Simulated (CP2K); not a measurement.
# SiCl3 (SMILES Cl[Si](Cl)Cl): UPBE0-D4/DZVP-MOLOPT-PBE0-GTH (core potential, admm type typed, ngrids 4)

Aim: the energy change on altering one bond length of SiCl3 at UPBE0-D4/DZVP-MOLOPT-PBE0-GTH (core potential, admm type typed, ngrids 4), from 2 runs. The job is set up through an ASE script.

Program for the calculation: CP2K 2026.2.

1 further run of the same task is left out (set aside as unsound or not needed).

## 1. The system as given

The species is SiCl3 (4 atoms), meant as a doublet with charge 0. SMILES: `Cl[Si](Cl)Cl`. The coordinates come from a PBE0-D4/def2-TZVP relaxation.

Bond lengths: Cl1–Si2 2.043 Å, Si2–Cl3 2.043 Å, Si2–Cl4 2.043 Å. Angles: Cl1–Si2–Cl3 109.4°, Cl1–Si2–Cl4 109.4°, Cl3–Si2–Cl4 109.5°.

## 2. Energy and forces at UPBE0-D4/DZVP-MOLOPT-PBE0-GTH (core potential, admm type typed, ngrids 4)

The input, cp2k_ase.py:

```python
import numpy as np
from ase import Atoms
from ase.calculators.cp2k import CP2K

atoms = Atoms(['Cl', 'Si', 'Cl', 'Cl'],
              positions=[(-1.524800, -0.591600, 1.030100),
                         (0.116100, 0.389400, 0.310600),
                         (1.694700, -0.903800, 0.219000),
                         (-0.286000, 1.105900, -1.559700)])
atoms.set_cell([10.2, 10.2, 10.2])
atoms.center()
cp2k_input = """
&FORCE_EVAL
   METHOD Quickstep
   &DFT
      BASIS_SET_FILE_NAME BASIS_MOLOPT_UZH
      BASIS_SET_FILE_NAME BASIS_ADMM_UZH
      POTENTIAL_FILE_NAME POTENTIAL_UZH
      MULTIPLICITY 2
      LSD T
      # Quickstep
      &QS
         METHOD GAPW
         EPS_DEFAULT 1.0E-10
      &END QS
      &MGRID
         CUTOFF 280
         REL_CUTOFF 50
         NGRIDS 4
      &END MGRID
      &POISSON
         PERIODIC NONE
         POISSON_SOLVER WAVELET
      &END POISSON
      # self-consistent field
      &SCF
         SCF_GUESS ATOMIC
         EPS_SCF 1.0E-07
         MAX_SCF 60
         ADDED_MOS 3
         &DIAGONALIZATION
            ALGORITHM STANDARD
         &END DIAGONALIZATION
         &MIXING
            METHOD DIRECT_P_MIXING
            ALPHA 0.4
         &END MIXING
      &END SCF
      # functional
      &XC
         &XC_FUNCTIONAL
            &PBE
               SCALE_X 0.75
               SCALE_C 1.0
            &END PBE
         &END XC_FUNCTIONAL
         # exact exchange
         &HF
            FRACTION 0.25
            &SCREENING
               EPS_SCHWARZ 1.0E-09
            &END SCREENING
            &MEMORY
               MAX_MEMORY 1050
            &END MEMORY
         &END HF
         &VDW_POTENTIAL
            POTENTIAL_TYPE PAIR_POTENTIAL
            &PAIR_POTENTIAL
               TYPE DFTD4
               REFERENCE_FUNCTIONAL PBE0
            &END PAIR_POTENTIAL
         &END VDW_POTENTIAL
      &END XC
      &AUXILIARY_DENSITY_MATRIX_METHOD
         METHOD BASIS_PROJECTION
         ADMM_PURIFICATION_METHOD NONE
         EXCH_CORRECTION_FUNC NONE
      &END AUXILIARY_DENSITY_MATRIX_METHOD
      &PRINT
         &MOMENTS
            PERIODIC F
            REFERENCE COM
            MAX_MOMENT 1
         &END MOMENTS
         &MO ON
            ENERGIES T
            OCCUPATION_NUMBERS T
            NDIGITS 6
            &EACH
               QS_SCF 0
            &END EACH
            ADD_LAST NUMERIC
         &END MO
         &HIRSHFELD OFF
         &END HIRSHFELD
      &END PRINT
   &END DFT
   # structure
   &SUBSYS
      &KIND Cl
         BASIS_SET ORB DZVP-MOLOPT-PBE0-GTH-q7
         BASIS_SET AUX_FIT admm-dzp-q7
         POTENTIAL GTH-PBE0-q7
      &END KIND
      &KIND Si
         BASIS_SET ORB DZVP-MOLOPT-PBE0-GTH-q4
         BASIS_SET AUX_FIT admm-dzp-q4
         POTENTIAL GTH-PBE0-q4
      &END KIND
   &END SUBSYS
&END FORCE_EVAL
"""
calculator = CP2K(command="cp2k.psmp -s", label="gas", inp=cp2k_input, basis_set=None, basis_set_file=None, potential_file=None, pseudo_potential=None, xc=None, cutoff=None, max_scf=None, charge=None, uks=False,
            force_eval_method=None, print_level="LOW", poisson_solver=None, stress_tensor=False)
atoms.calc = calculator
e = atoms.get_potential_energy()
f = atoms.get_forces()
print(f"energy = {e:.6f} eV")
print("forces (eV/angstrom):")
for s, v in zip(atoms.get_chemical_symbols(), f):
    print(f"{s:2s} {v[0]:10.5f} {v[1]:10.5f} {v[2]:10.5f}")
```

Command:

```bash
$ OMP_NUM_THREADS=1 python cp2k_ase.py
```

The program printed:

```text
energy = -1333.191728 eV
forces (eV/angstrom):
Cl   -0.04076   -0.03519    0.00469
Si    0.02225    0.07561    0.05934
Cl    0.03057   -0.04130   -0.01371
Cl   -0.01201    0.00073   -0.05022
```

gas.out:

```text
CP2K| version string:                                       CP2K version 2026.2
 CP2K| Input file name                                                   gas.inp

 GLOBAL| Basis set file name                                    BASIS_MOLOPT_UZH
 GLOBAL| Potential file name                                       POTENTIAL_UZH
 GLOBAL| Coordinate file name                                      __STD_INPUT__
 GLOBAL| Method name                                                        CP2K
 GLOBAL| Project name                                                        gas
 GLOBAL| Run type                                                   ENERGY_FORCE
 GLOBAL| FFT library                                                       FFTW3
 GLOBAL| Diagonalization library                                       ScaLAPACK
 GLOBAL| Global print level                                                  LOW
 GLOBAL| Total number of message passing processes                             1
 GLOBAL| Number of threads for this process                                    1
 GLOBAL| CPU model name                                 Intel(R) Xeon(R) 6975P-C

 GENERATE|  Preliminary Number of Bonds generated:                             0
 GENERATE|  Achieved consistency in connectivity generation.

 TOTAL NUMBERS AND MAXIMUM NUMBERS

[... 57 lines left out ...]
  Step     Update method      Time    Convergence         Total energy    Change
[... 20 lines left out ...]
  *** SCF run converged in    18 steps ***
[... 10 lines left out ...]
  Core Hamiltonian energy:                                     25.38185436503328
  Hartree energy:                                              46.11720249083584
  Exchange-correlation energy:                                 -7.67794583619242
  Hartree-Fock Exchange energy:                                -2.27984991920917
  Dispersion energy:                                           -0.00548362872203
[... 4 lines left out ...]
  Total energy:                                               -48.99389664852056
[... 33 lines left out ...]
  Dipoles are based on the traditional operator.
  Dipole moment [Debye]
[... 28 lines left out ...]
 -------------------------------------------------------------------------------
```

Run time: 66 s. Hardware: 1 thread of Intel Xeon 6975P-C (Granite Rapids), shared host; peak memory 0.93 GiB.

## 3. The distorted shape, same level

The input, run.py:

```python
import numpy as np
from ase import Atoms
from ase.calculators.cp2k import CP2K

atoms = Atoms(['Cl', 'Si', 'Cl', 'Cl'],
              positions=[(-1.484589, -0.663253, 1.217137),
                         (0.156311, 0.317747, 0.497637),
                         (1.734911, -0.975453, 0.406037),
                         (-0.286000, 1.105900, -1.559700)])
atoms.set_cell([10.2, 10.2, 10.2])
atoms.center()
inp = """
&FORCE_EVAL
 METHOD Quickstep
 &DFT
  BASIS_SET_FILE_NAME BASIS_MOLOPT_UZH
  BASIS_SET_FILE_NAME BASIS_ADMM_UZH
  POTENTIAL_FILE_NAME POTENTIAL_UZH
  MULTIPLICITY 2
  LSD T
  &QS
   METHOD GAPW
   EPS_DEFAULT 1.0E-10
  &END QS
  &MGRID
   CUTOFF 280
   REL_CUTOFF 50
   NGRIDS 4
  &END MGRID
  &POISSON
   PERIODIC NONE
   POISSON_SOLVER WAVELET
  &END POISSON
  &SCF
   SCF_GUESS ATOMIC
   EPS_SCF 1.0E-07
   MAX_SCF 60
   ADDED_MOS 3
   &DIAGONALIZATION
    ALGORITHM STANDARD
   &END DIAGONALIZATION
   &MIXING
    METHOD DIRECT_P_MIXING
    ALPHA 0.4
   &END MIXING
  &END SCF
  &XC
   &XC_FUNCTIONAL
    &PBE
     SCALE_X 0.75
     SCALE_C 1.0
    &END PBE
   &END XC_FUNCTIONAL
   &HF
    FRACTION 0.25
    &SCREENING
     EPS_SCHWARZ 1.0E-09
    &END SCREENING
    &MEMORY
     MAX_MEMORY 1050
    &END MEMORY
   &END HF
   &VDW_POTENTIAL
    POTENTIAL_TYPE PAIR_POTENTIAL
    &PAIR_POTENTIAL
     TYPE DFTD4
     REFERENCE_FUNCTIONAL PBE0
    &END PAIR_POTENTIAL
   &END VDW_POTENTIAL
  &END XC
  &AUXILIARY_DENSITY_MATRIX_METHOD
   METHOD BASIS_PROJECTION
   ADMM_PURIFICATION_METHOD NONE
   EXCH_CORRECTION_FUNC NONE
  &END AUXILIARY_DENSITY_MATRIX_METHOD
  &PRINT
   &MOMENTS
    PERIODIC F
    REFERENCE COM
    MAX_MOMENT 1
   &END MOMENTS
   &MO ON
    ENERGIES T
    OCCUPATION_NUMBERS T
    NDIGITS 6
    &EACH
     QS_SCF 0
    &END EACH
    ADD_LAST NUMERIC
   &END MO
   &HIRSHFELD OFF
   &END HIRSHFELD
  &END PRINT
 &END DFT
 &SUBSYS
  &KIND Cl
   BASIS_SET ORB DZVP-MOLOPT-PBE0-GTH-q7
   BASIS_SET AUX_FIT admm-dzp-q7
   POTENTIAL GTH-PBE0-q7
  &END KIND
  &KIND Si
   BASIS_SET ORB DZVP-MOLOPT-PBE0-GTH-q4
   BASIS_SET AUX_FIT admm-dzp-q4
   POTENTIAL GTH-PBE0-q4
  &END KIND
 &END SUBSYS
&END FORCE_EVAL
"""
calc = CP2K(command="cp2k.psmp -s", label="molecule", inp=inp, basis_set=None, basis_set_file=None, potential_file=None, pseudo_potential=None, xc=None, cutoff=None, max_scf=None, charge=None, uks=False,
            force_eval_method=None, print_level="LOW", poisson_solver=None, stress_tensor=False)
atoms.calc = calc
e = atoms.get_potential_energy()
f = atoms.get_forces()
print(f"energy = {e:.6f} eV")
print("forces (eV/angstrom):")
for s, v in zip(atoms.get_chemical_symbols(), f):
    print(f"{s:2s} {v[0]:10.5f} {v[1]:10.5f} {v[2]:10.5f}")
```

Command:

```bash
$ OMP_NUM_THREADS=1 python run.py
```

The program printed:

```text
energy = -1332.930796 eV
forces (eV/angstrom):
Cl    0.06431    0.06076   -0.08759
Si   -0.40491    0.68846   -1.87083
Cl   -0.08616    0.07559   -0.04995
Cl    0.42664   -0.82466    2.00842
```

molecule.out:

```text
CP2K| version string:                                       CP2K version 2026.2
 CP2K| Input file name                                              molecule.inp

 GLOBAL| Basis set file name                                    BASIS_MOLOPT_UZH
 GLOBAL| Potential file name                                       POTENTIAL_UZH
 GLOBAL| Coordinate file name                                      __STD_INPUT__
 GLOBAL| Method name                                                        CP2K
 GLOBAL| Project name                                                   molecule
 GLOBAL| Run type                                                   ENERGY_FORCE
 GLOBAL| FFT library                                                       FFTW3
 GLOBAL| Diagonalization library                                       ScaLAPACK
 GLOBAL| Global print level                                                  LOW
 GLOBAL| Total number of message passing processes                             1
 GLOBAL| Number of threads for this process                                    1
 GLOBAL| CPU model name                                 Intel(R) Xeon(R) 6975P-C

 GENERATE|  Preliminary Number of Bonds generated:                             0
 GENERATE|  Achieved consistency in connectivity generation.

 TOTAL NUMBERS AND MAXIMUM NUMBERS

[... 57 lines left out ...]
  Step     Update method      Time    Convergence         Total energy    Change
[... 21 lines left out ...]
  *** SCF run converged in    19 steps ***
[... 10 lines left out ...]
  Core Hamiltonian energy:                                     25.23707734604436
  Hartree energy:                                              46.21931660382816
  Exchange-correlation energy:                                 -7.63949247288036
  Hartree-Fock Exchange energy:                                -2.26617227273187
  Dispersion energy:                                           -0.00536266207094
[... 4 lines left out ...]
  Total energy:                                               -48.98430757961027
[... 33 lines left out ...]
  Dipoles are based on the traditional operator.
  Dipole moment [Debye]
[... 28 lines left out ...]
 -------------------------------------------------------------------------------
```

Run time: 66 s. Hardware: 1 thread of Intel Xeon 6975P-C (Granite Rapids), shared host; peak memory 0.94 GiB.

## 4. What came out

At UPBE0-D4/DZVP-MOLOPT-PBE0-GTH (core potential, admm type typed, ngrids 4):

| quantity | value |
| --- | --- |
| first shape: total energy | -48.99390 Eh |
| first shape: dipole moment | 0.78 D |
| first shape: HOMO energy (highest over α and β) | -7.11 eV |
| first shape: LUMO energy (lowest over α and β) | -3.24 eV |
| first shape: dispersion energy | -14.40 kJ/mol |
| first shape: ⟨S²⟩ | 0.753 |
| distorted shape: total energy | -48.98431 Eh |
| distorted shape: dipole moment | 1.56 D |
| distorted shape: HOMO energy (highest over α and β) | -7.47 eV |
| distorted shape: LUMO energy (lowest over α and β) | -3.78 eV |
| distorted shape: dispersion energy | -14.08 kJ/mol |
| distorted shape: ⟨S²⟩ | 0.753 |
| energy change with the Si2–Cl4 bond stretched from 2.043 to 2.247 Å | 0.261 eV |

With the Si2–Cl4 bond stretched from 2.043 to 2.247 Å the energy rises by 0.26 eV (6.0 kcal/mol). The first shape isn't relaxed at this level, so the change isn't measured from a minimum.
